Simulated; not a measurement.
# FeCO3: one candidate structure, part 2 of 2

Aim: relax FeCO3 from this start, cubic perovskite type (Pm-3m, No. 221), and see where it ends.

DFT PBEsol, scalar-relativistic, plane waves, PAW.

## Step 4: The relaxation

Contents of input.yaml:

```yaml
crystal:
  lattice:
    - [3.3527956965, 0.0, 0.0]
    - [0.0, 3.3527956965, 0.0]
    - [0.0, 0.0, 3.3527956965]
  atoms:
    - { symbol: Fe, position: [0.0, 0.0, 0.0], spin: 4.16 }
    - { symbol: C, position: [0.5, 0.5, 0.5] }
    - { symbol: O, position: [0.0, 0.5, 0.5], spin: 0.24 }
    - { symbol: O, position: [0.5, 0.0, 0.5], spin: 0.24 }
    - { symbol: O, position: [0.5, 0.5, 0.0], spin: 0.24 }
basis:
  ecutwfc: 420
kpoints:
  mp_grid: { grid: [12, 12, 12] }
hamiltonian:
  xc: pbesol
scf:
  occupations: { method: gaussian, width: 0.1 }
output:
  forces: true
  stress: true
  eigenvalues: true
  populations: true
  write_density: true
  write_potential: true
  elf: true
  volumetric_format: npy
magnetization:
  spin_polarized: true
relax:
  adjacent_minimum: "off"
  f_tol: 0.01
  max_steps: 80
  cell: { stress_tol: 0.05 }
```

Started as:

```bash
$ dft run input.yaml --threads 1 --pin off --max-ram 2560MiB --backend cpu --events-out ev --progress --plain --runs-dir out
```

Output:

```text
Warning: where an SCF of this run starts from atoms to list the orders of its open shells, Fe (site 0, from 0) starts with 4.00 μB on its 3d shell, in the place of the 4.16 μB that the deck gives it: its open shells can hold no more by Hund's first rule. To start from spheres of the given moment, type scf.initial_density.shell_occupations: []
Warning: RAYON_NUM_THREADS=1 ignored (pool sized by the plan → 1); use --threads N
Engine: dft, aarch64-unknown-linux-gnu
Pseudopotentials: kind: paw
Pseudopotential: Fe, paw, valence charge 16, recommended cutoff 420 eV (normal), Fe.paw
Pseudopotential: C, paw, valence charge 4, recommended cutoff 420 eV (normal), C.paw
Pseudopotential: O, paw, valence charge 6, recommended cutoff 420 eV (normal), O.paw
Functional definition: PBEsol
  exchange = pbesol_x
  correlation = pbesol_c
Crystal: 5 atoms, lattice volume = 37.690 Å³
Basis set: ecut = 420 eV, 739 PW (Γ), exchange–correlation on 48×48×48 points (8 copies of the dense FFT grid, shifted against one another)
Bands: 27, of which v1, the nominal top of the filled ones, is band 19 counted from 1 (18 counted from 0)
Symmetry: 48 space group operations
Space group: Pm-3m (ITA 221), of the structure as read, at distance tolerance 3.4e-5 Å
Magnetic group: BNS 221.92 (UNI 1594), of the structure as read, at distance tolerance 3.4e-5 Å
k-points: 84 of 1728
Non-local potential: Fe, projectors of the file, l = 0: 3, l = 1: 2, l = 2: 3, l = 3: 1
Non-local potential: C, projectors of the file, l = 0: 2, l = 1: 2, l = 2: 1
Non-local potential: O, projectors of the file, l = 0: 2, l = 1: 2, l = 2: 1
PAW form: soft (Blöchl's): semilocal exchange-correlation on the pseudo side does not see the compensation charge
PAW frozen core: Fe, regenerated for the run's functional, and the local potential with it (the file was generated under x = pbe(κ = 0.804, μ = 0.2195149727645171), c = pbe(β = 0.06672455060314922))
PAW frozen core: C, regenerated for the run's functional, and the local potential with it (the file was generated under x = pbe(κ = 0.804, μ = 0.2195149727645171), c = pbe(β = 0.06672455060314922))
PAW frozen core: O, regenerated for the run's functional, and the local potential with it (the file was generated under x = pbe(κ = 0.804, μ = 0.2195149727645171), c = pbe(β = 0.06672455060314922))
PAW one-centre angular grid: Fe, 590 points (default); XC on 64 Gauss nodes
PAW one-centre angular grid: C, 110 points (default); XC on 64 Gauss nodes
PAW one-centre angular grid: O, 110 points (default); XC on 64 Gauss nodes
Initial density: superposition of atomic densities (chi_scale 0.1, normalization cell, long waves kept (reshape's long-wave potential 0.01 eV rms))
Starting moments: Σ|m| = 4.88 μB on 4 of 5 sites
Initial wavefunctions: pseudopotential atomic-orbital guess
Functional: x = pbesol(κ = 0.804, μ = 0.12345679012345678), c = pbesol(β = 0.046)
SCF iter   1: F=—  HF=-6367.553861 eV  |F-HF|=—  |Δ(HF+E_count)|=         —  Δρ=1.88e-1 (↑1.04e-1 ↓1.88e-1)  dr2=3.33e1  dr2_m=8.41e-1  M=3.617 μB ∫|m|=3.649 μB  β_m=0.30  ethr=3.10e-3  ⟨swp⟩=4.4  Hψ=15982  notcnv=0
Mixer restart at iter 1: flushing history
preconditioner: auto → Kerker (q_TF=auto, 2.732 Å⁻¹)  [metal: Δε(μ)=0.005 eV  Ē_g=13.229 eV  σ=0.100 eV  W_gap=0.03  n_scr=18 (ndim 8)  ℏωp=33.1 eV  f_vac=0.000  D(μ)=5.98/eV (n_scr^D=92)]
spin=Collinear: Kerker preconditioning applied to the charge; magnetization (m = ρ↑ − ρ↓) channel mixes plain (no charge-response kernel on spin).
SCF iter   2: F=—  HF=-6365.975799 eV  |F-HF|=—  |Δ(HF+E_count)|=    1.58e0  Δρ=5.98e-2 (↑4.86e-2 ↓5.98e-2)  dr2=5.96e0  dr2_m=1.11e-1  M=4.217 μB ∫|m|=4.224 μB  β_m=0.36  ethr=3.10e-3  ⟨swp⟩=3.0  Hψ=10627  notcnv=0  defer=403
SCF iter   3: F=—  HF=-6366.545181 eV  |F-HF|=—  |Δ(HF+E_count)|=   5.69e-1  Δρ=3.24e-2 (↑3.24e-2 ↓2.51e-2)  dr2=1.02e0  dr2_m=5.14e-2  M=4.471 μB ∫|m|=4.475 μB  β_m=0.61  ethr=3.10e-3  ⟨swp⟩=2.6  Hψ=7278  notcnv=0  defer=384
SCF iter   4: F=—  HF=-6367.795043 eV  |F-HF|=—  |Δ(HF+E_count)|=    1.25e0  Δρ=4.50e-2 (↑7.66e-3 ↓4.50e-2)  dr2=6.64e-1  dr2_m=1.61e-1  M=4.649 μB ∫|m|=4.683 μB  β_m=0.81  ethr=2.68e-3  ⟨swp⟩=2.5  Hψ=8399  notcnv=0  defer=349
SCF iter   5: F=—  HF=-6368.081397 eV  |F-HF|=—  |Δ(HF+E_count)|=   2.86e-1  Δρ=2.02e-2 (↑9.01e-3 ↓2.02e-2)  dr2=2.03e-1  dr2_m=3.11e-2  M=4.603 μB ∫|m|=4.653 μB  β_m=0.86  ethr=1.75e-3  ⟨swp⟩=2.2  Hψ=6975  notcnv=0  defer=344
SCF iter   6: F=—  HF=-6368.158994 eV  |F-HF|=—  |Δ(HF+E_count)|=         —  Δρ=4.99e-3 (↑3.97e-3 ↓4.99e-3)  dr2=1.79e-2  dr2_m=1.92e-3  M=4.585 μB ∫|m|=4.644 μB  β_m=0.86  ethr=5.35e-4  ⟨swp⟩=2.9  Hψ=8175  notcnv=0  defer=350
Mixer restart at iter 6: flushing history
SCF iter   7: F=—  HF=-6368.159896 eV  |F-HF|=—  |Δ(HF+E_count)|=   9.01e-4  Δρ=2.34e-3 (↑1.79e-3 ↓2.34e-3)  dr2=3.75e-3  dr2_m=2.40e-4  M=4.612 μB ∫|m|=4.666 μB  β_m=0.77  ethr=4.71e-5  ⟨swp⟩=2.4  Hψ=8680  notcnv=0  defer=342
SCF iter   8: F=—  HF=-6368.159007 eV  |F-HF|=—  |Δ(HF+E_count)|=   8.88e-4  Δρ=1.81e-3 (↑9.21e-4 ↓1.81e-3)  dr2=1.66e-3  dr2_m=1.65e-4  M=4.600 μB ∫|m|=4.654 μB  β_m=0.69  ethr=9.87e-6  ⟨swp⟩=2.0  Hψ=8137  notcnv=0  defer=338
SCF iter   9: F=—  HF=-6368.159007 eV  |F-HF|=—  |Δ(HF+E_count)|=   1.05e-7  Δρ=7.38e-4 (↑3.57e-4 ↓7.38e-4)  dr2=2.54e-4  dr2_m=3.84e-5  M=4.603 μB ∫|m|=4.657 μB  β_m=0.84  ethr=4.36e-6  ⟨swp⟩=1.7  Hψ=5414  notcnv=0  defer=338
SCF iter  10: F=—  HF=-6368.158996 eV  |F-HF|=—  |Δ(HF+E_count)|=   1.12e-5  Δρ=1.58e-4 (↑7.62e-5 ↓1.58e-4)  dr2=1.29e-5  dr2_m=1.65e-6  M=4.605 μB ∫|m|=4.658 μB  β_m=0.87  ethr=6.68e-7  ⟨swp⟩=2.0  Hψ=6201  notcnv=0  defer=338
SCF iter  11: F=—  HF=-6368.158927 eV  |F-HF|=—  |Δ(HF+E_count)|=   6.95e-5  Δρ=2.29e-5 (↑1.52e-5 ↓2.29e-5)  dr2=2.33e-7  dr2_m=8.26e-8  M=4.606 μB ∫|m|=4.658 μB  β_m=0.94  ethr=3.39e-8  ⟨swp⟩=2.2  Hψ=7350  notcnv=0  defer=338
SCF iter  12: F=—  HF=-6368.158927 eV  |F-HF|=—  |Δ(HF+E_count)|=  4.35e-10  Δρ=8.38e-6 (↑7.74e-6 ↓8.38e-6)  dr2=2.75e-8  dr2_m=1.01e-8  M=4.606 μB ∫|m|=4.658 μB  β_m=0.87  ethr=6.12e-10  ⟨swp⟩=2.1  Hψ=6641  notcnv=0  defer=338
SCF iter  13: F=—  HF=-6368.158927 eV  |F-HF|=—  |Δ(HF+E_count)|=   1.53e-8  Δρ=8.29e-6 (↑1.20e-6 ↓8.29e-6)  dr2=2.66e-8  dr2_m=5.61e-9  M=4.606 μB ∫|m|=4.658 μB  β_m=0.94  ethr=7.23e-11  ⟨swp⟩=2.0  Hψ=7078  notcnv=0  defer=338
SCF iter  14: F=-6368.158927 eV  HF=-6368.158927 eV  |F-HF|=6.52e-9  |Δ(HF+E_count)|=   6.65e-9  Δρ=3.36e-6 (↑1.19e-6 ↓3.36e-6)  dr2=7.07e-9  dr2_m=7.55e-10  M=4.606 μB ∫|m|=4.658 μB  ethr=7.00e-11  ⟨swp⟩=10.3  Hψ=26876  notcnv=0
SCF 1 converged in 14 iterations: F = -6368.158927 eV  dr2 = 7.07e-9
relax step   1: F+E_penalty+E_count = -6368.15892669 eV  Δ(F+E_penalty+E_count) = +0.000e0 eV  max|allowed force component| = 4.228e-29 eV/Å  Δτ_max = 0.0000 Å  P = -0.740 GPa  Ω = 37.690 Å³  (14 SCF iters, dr2 threshold 1.00e-7 eV, accepted)
[... 13 lines left out ...]
relax step   2: F+E_penalty+E_count = -6368.15965110 eV  Δ(F+E_penalty+E_count) = -7.244e-4 eV  max|allowed force component| = 5.141e-30 eV/Å  Δτ_max = 0.0000 Å  P = -0.318 GPa  Ω = 37.622 Å³  energy of the carried Pulay correction = +5.014e-4 eV  (6 SCF iters, dr2 threshold 5.00e-7 eV, accepted)
[... 10 lines left out ...]
relax step   3: F+E_penalty+E_count = -6368.16007935 eV  Δ(F+E_penalty+E_count) = -4.283e-4 eV  max|allowed force component| = 2.104e-29 eV/Å  Δτ_max = 0.0000 Å  P = +0.001 GPa  Ω = 37.571 Å³  energy of the carried Pulay correction = +8.789e-4 eV  (6 SCF iters, dr2 threshold 2.53e-7 eV, accepted)
[... 13 lines left out ...]
relax step   4: F+E_penalty+E_count = -6368.15919082 eV  Δ(F+E_penalty+E_count) = +8.885e-4 eV  max|allowed force component| = 2.440e-29 eV/Å  Δτ_max = 0.0000 Å  P = -0.042 GPa  Ω = 37.571 Å³  stress off target by 4.23e-2 GPa  SCF on the basis re-selected at this cell (its energy is not comparable with the rows above)  (9 SCF iters)
basis re-selected at this cell: Δ(F+E_penalty+E_count) = +8.885e-4 eV, ΔP = -0.043 GPa vs the last step (what re-selecting the basis moved, of the pressure what is left beyond the Pulay correction that the steps carried, after the strain that the cell walked since its last selection, with what the two solves' SCF thresholds leave and, on support functions, any second-order correction that the steps lacked; it is no measure of the basis error at this ecutwfc). This SCF's stress stands 4.23e-2 GPa from its target on what of the cell is left free (relax.cell.stress_tol is 5.00e-2 GPa) and its largest allowed force component is 2.44e-29 eV/Å (relax.f_tol is 1.00e-2 eV/Å): within both
SCF converged after 9 iterations
Magnetization: 4.6034 μB (21.3017 up, 16.6983 down)
Absolute magnetization: 4.6562 μB (∫|ρ↑−ρ↓|, with the PAW one-centre terms)
Spin contamination: 0.0383 ħ² per cell (⟨S²⟩ above its minimum at these occupations)
Per-site moments (μB) at R_I (Å): [(3.7607678074320656, 0.9769246906718531), (-0.020133099204004214, 0.6907900734826377), (0.2085990938122923, 0.6907900734826377), (0.2085990938122925, 0.6907900734826377), (0.20859909381229175, 0.6907900734826377)]
Free energy (F): -6368.159191 eV
Harris-Foulkes:  -6368.159191 eV  (|F-HF|=1.82e-11)
Internal energy: -6368.145570 eV  (E = F + TS)
E sigma→0 (E₀):  -6368.152381 eV
Entropy (-TS):   -0.013620 eV (-2.724 meV/atom)
Fermi energy:    13.063982 eV
--- Per-component energies (eV) ---
  E_band       = -241.964703
  E_kinetic    = 942.764124
  E_local      = -3086.884036  (includes V_loc(G=0)·N_el)
  E_nonlocal   = 404.178494
  E_hartree    = 1197.265750
  E_xc         = -377.306392
  E_vxc        = -483.394203  (∫ρ·V_xc dr)
  E_paw        = -1888.658184  (= ΣΔE_a)
  E_vpaw       = -413.168562  (= ΣTr[D̂ρ^β])
  E_aug_tail   = 0.007758  (compensation charges beyond the density's cutoff)
  E_ewald      = -3559.819250
  E_core_change = 0.306166  (= ΣΔE_core)
  E_smearing   = -0.013620  (= −TS)
  E_closure    = -0.000000  (closes the sum)
  Σ components = -6368.159191   (vs F -6368.159191, Δ=0.00e0)
--- Forces (eV/Å), atoms counted from 1 ---
  atom   1  Fe    -0.00000000     0.00000000     0.00000000
  atom   2  C     -0.00000000    -0.00000000     0.00000000
  atom   3  O      0.00000000     0.00000000     0.00000000
  atom   4  O      0.00000000     0.00000000    -0.00000000
  atom   5  O     -0.00000000    -0.00000000     0.00000000
  max |Σ_I F_I| component: 3.58e-29 eV/Å
--- Stress (GPa, compression-positive) ---
       -0.042340       0.000000       0.000000
        0.000000      -0.042340       0.000000
        0.000000       0.000000      -0.042340
  P = ⅓ Tr σ = -0.0423 GPa (-0.423 kbar)
--- Band table (eV; the first three rows and the last of 168) ---
  k-point 0 ↑: bands = ["-77.1688", "-43.3156", "-43.3156", "-43.3156", "-10.4806", "-4.7110", "-4.7110", "2.6965", "2.6965", "2.6965", "8.7060", "9.0118", "9.0118", "9.1353", "9.1353", "9.1353", "10.3156", "10.3156", "10.3156", "10.4394", "10.4394", "10.4394", "15.8967", "23.0604", "23.0604", "23.0604", "26.3919"]
[... 3 lines left out ...]
--- Relaxed structure (3 steps of the walk, 3 accepted, 1 SCFs on fresh bases) ---
  F+E_penalty+E_count = -6368.15919082 eV   max|allowed force component| = 2.440e-29 eV/Å   (the final SCF, on the basis selected at the relaxed cell)
  cell:  # Å, volume = 37.5713 Å³
    - [3.349285204764304, -1.1074097180226606e-33, -1.6049416203226965e-35]
    - [-1.1074097180226606e-33, 3.349285204764304, -2.0061770254033706e-36]
    - [-2.407412430484045e-35, -2.0061770254033706e-36, 3.349285204764304]
  atoms:
    - { symbol: Fe, position: [-1.029178272715853e-34, 7.77867299145596e-36, -5.265563255754871e-36] }
    - { symbol: C, position: [0.49999999999999994, 0.49999999999999994, 0.49999999999999994] }
    - { symbol: O, position: [4.068844333993114e-35, 0.49999999999999994, 0.49999999999999994] }
    - { symbol: O, position: [0.49999999999999994, -2.0942581130853423e-35, 0.49999999999999994] }
    - { symbol: O, position: [0.49999999999999994, 0.49999999999999994, 1.3163908139366772e-36] }
--- Löwdin populations: 5 sites ---
  site symbol       q [e]    m [muB]
     0     Fe     14.6317     3.8084
     1      C      3.5196    -0.0301
     2      O      6.5444     0.2738
     3      O      6.5444     0.2738
     4      O      6.5444     0.2738
  spilling = 0.005672 (of n_electrons = 38.000000)
```

Wall time 44 s (1 thread of Arm Neoverse V2, shared host); peak memory 0.42 GiB.

Step by step:

```
step  E - E(step 1) (eV/cell)  largest force component (eV/Å)  pressure (GPa)  volume (Å³)
   1                   0.0000                          0.0000           -0.74        37.69
   2                  -0.0007                          0.0000           -0.32        37.62
   3                  -0.0012                          0.0000            0.00        37.57
   4                  -0.0003                          0.0000           -0.04        37.57
```

Step 1 is the start. Step 4 repeats the geometry before it on a plane-wave basis chosen anew for that cell, so its energy need not be comparable with the rows above.

|  | before | after | change |
| --- | --- | --- | --- |
| a (Å) | 3.353 | 3.349 | -0.1 % |
| b (Å) | 3.353 | 3.349 | -0.1 % |
| c (Å) | 3.353 | 3.349 | -0.1 % |
| volume (Å³/atom) | 7.54 | 7.51 | -0.3 % |
| shortest distance (Å) | 1.676 | 1.675 | -0.1 % |
| space group (0.01 Å) | Pm-3m | Pm-3m | same |

The run keeps the 48 symmetry operations of the start, so it could not have lowered the symmetry.

Site by site:

| atom | moment in the atom's sphere (μB) | Löwdin electrons |
| --- | --- | --- |
| Fe1 | 3.76 | 14.63 |
| C2 | -0.02 | 3.52 |
| O3 | 0.21 | 6.54 |
| O4 | 0.21 | 6.54 |
| O5 | 0.21 | 6.54 |

The Löwdin counts miss 0.22 of the 38 electrons, which the atomic orbitals do not span, so they are no charges.

Density in a lattice plane of the grid's cell (edges 3.35 and 3.35 Å, at 0.500 of the third edge), which holds C and O.

Values in e/Å³, 12 rows by 12 columns:
```
0.12 0.13 0.20 0.54 1.75 4.15 5.17 4.15 1.75 0.54 0.20 0.13
0.22 0.20 0.20 0.34 0.82 1.71 2.21 1.71 0.82 0.34 0.20 0.20
0.68 0.54 0.34 0.31 0.50 0.86 1.06 0.86 0.50 0.31 0.34 0.54
2.49 1.75 0.82 0.50 0.62 0.97 1.16 0.97 0.62 0.50 0.82 1.75
6.08 4.15 1.71 0.86 0.97 1.33 1.44 1.33 0.97 0.86 1.71 4.15
7.42 5.17 2.21 1.06 1.16 1.44 1.41 1.44 1.16 1.06 2.21 5.17
6.08 4.15 1.71 0.86 0.97 1.33 1.44 1.33 0.97 0.86 1.71 4.15
2.49 1.75 0.82 0.50 0.62 0.97 1.16 0.97 0.62 0.50 0.82 1.75
0.68 0.54 0.34 0.31 0.50 0.86 1.06 0.86 0.50 0.31 0.34 0.54
0.22 0.20 0.20 0.34 0.82 1.71 2.21 1.71 0.82 0.34 0.20 0.20
0.12 0.13 0.20 0.54 1.75 4.15 5.17 4.15 1.75 0.54 0.20 0.13
0.10 0.12 0.22 0.68 2.49 6.08 7.42 6.08 2.49 0.68 0.22 0.12
```
Columns run along the first of these edges and rows up along the second, over one cell in 12 and 12 even steps from the bottom left corner. Atoms in the plane (fractional): C at (0.50, 0.50), O at (0.00, 0.50), O at (0.50, 0.00).

ELF in the same plane.

Ten even steps from '0' (0.06) to '9' (0.84):
```
000024799985558999742000
000002588987778988520000
111001257888888875210011
443100124677877642100134
876420012467776421002467
998742113567776531124789
999874335677877653347899
888886556765556765568888
567887777642224677778876
456887778641114687778865
567887777642224677778876
888886556765556765568888
999874335677877653347899
998742113567776531124789
876420012467776421002467
443100124677877642100134
111001257888888875210011
000002588987778988520000
000024799985558999742000
000025899974447999852000
```
Columns run along the first of these edges and rows up along the second, over one cell in 24 and 20 even steps from the bottom left corner. Atoms in the plane (fractional): C at (0.50, 0.50), O at (0.00, 0.50), O at (0.50, 0.00).

Both are smooth fields of the valence electrons: close to the nuclei they are not physical.

Spin density (up less down) in a lattice plane of the grid's cell (edges 3.35 and 3.35 Å, at 0.500 of the third edge), which holds C and O.

Values in e/Å³, 12 rows by 12 columns:
```
 0.00  0.00  0.00  0.02  0.08  0.19  0.16  0.19  0.08  0.02  0.00  0.00
 0.00  0.00  0.00  0.00  0.02  0.03  0.02  0.03  0.02  0.00  0.00  0.00
 0.03  0.02  0.00  0.00  0.00  0.00  0.00  0.00  0.00  0.00  0.00  0.02
 0.15  0.08  0.02  0.00  0.00 -0.01 -0.01 -0.01  0.00  0.00  0.02  0.08
 0.41  0.19  0.03  0.00 -0.01 -0.02 -0.02 -0.02 -0.01  0.00  0.03  0.19
 0.43  0.16  0.02  0.00 -0.01 -0.02 -0.02 -0.02 -0.01  0.00  0.02  0.16
 0.41  0.19  0.03  0.00 -0.01 -0.02 -0.02 -0.02 -0.01  0.00  0.03  0.19
 0.15  0.08  0.02  0.00  0.00 -0.01 -0.01 -0.01  0.00  0.00  0.02  0.08
 0.03  0.02  0.00  0.00  0.00  0.00  0.00  0.00  0.00  0.00  0.00  0.02
 0.00  0.00  0.00  0.00  0.02  0.03  0.02  0.03  0.02  0.00  0.00  0.00
 0.00  0.00  0.00  0.02  0.08  0.19  0.16  0.19  0.08  0.02  0.00  0.00
 0.00  0.00  0.00  0.03  0.15  0.41  0.43  0.41  0.15  0.03  0.00  0.00
```
Columns run along the first of these edges and rows up along the second, over one cell in 12 and 12 even steps from the bottom left corner. Atoms in the plane (fractional): C at (0.50, 0.50), O at (0.00, 0.50), O at (0.50, 0.00).

Outside the cores ELF peaks at 0.86 beside O, off the lines to its neighbours, 0.6 Å from O; 0.69 in the shell around C, 0.5 Å from C.

## Step 5: Results

The summary covers parts 1 to 2. Changes of volume or cell count from the first structure of part 1.

Formation energies count from the elements, computed with the same settings in runs not shown here.

| quantity | value |
| --- | --- |
| cell | a = 3.349 Å, b = 3.349 Å, c = 3.349 Å, α = 90.00°, β = 90.00°, γ = 90.00° |
| space group | Pm-3m (No. 221) |
| volume | 7.51 Å³/atom |
| gap on the mesh | none (metal) |
| formation energy from the elements | +0.447 eV/atom |
| largest moment | 3.76 μB |

The space group stayed Pm-3m, and from the first guess the volume went from 7.73 to 7.51 Å³/atom. The formation energy of +0.45 eV/atom is positive, so the elements lie lower than this structure; another structure of the compound can lie lower. With one magnetic atom in the cell only ferromagnetic order fits, and no U was applied, so an antiferromagnetic state was not tested. Without a U such compounds often come out metallic though many are antiferromagnetic insulators.
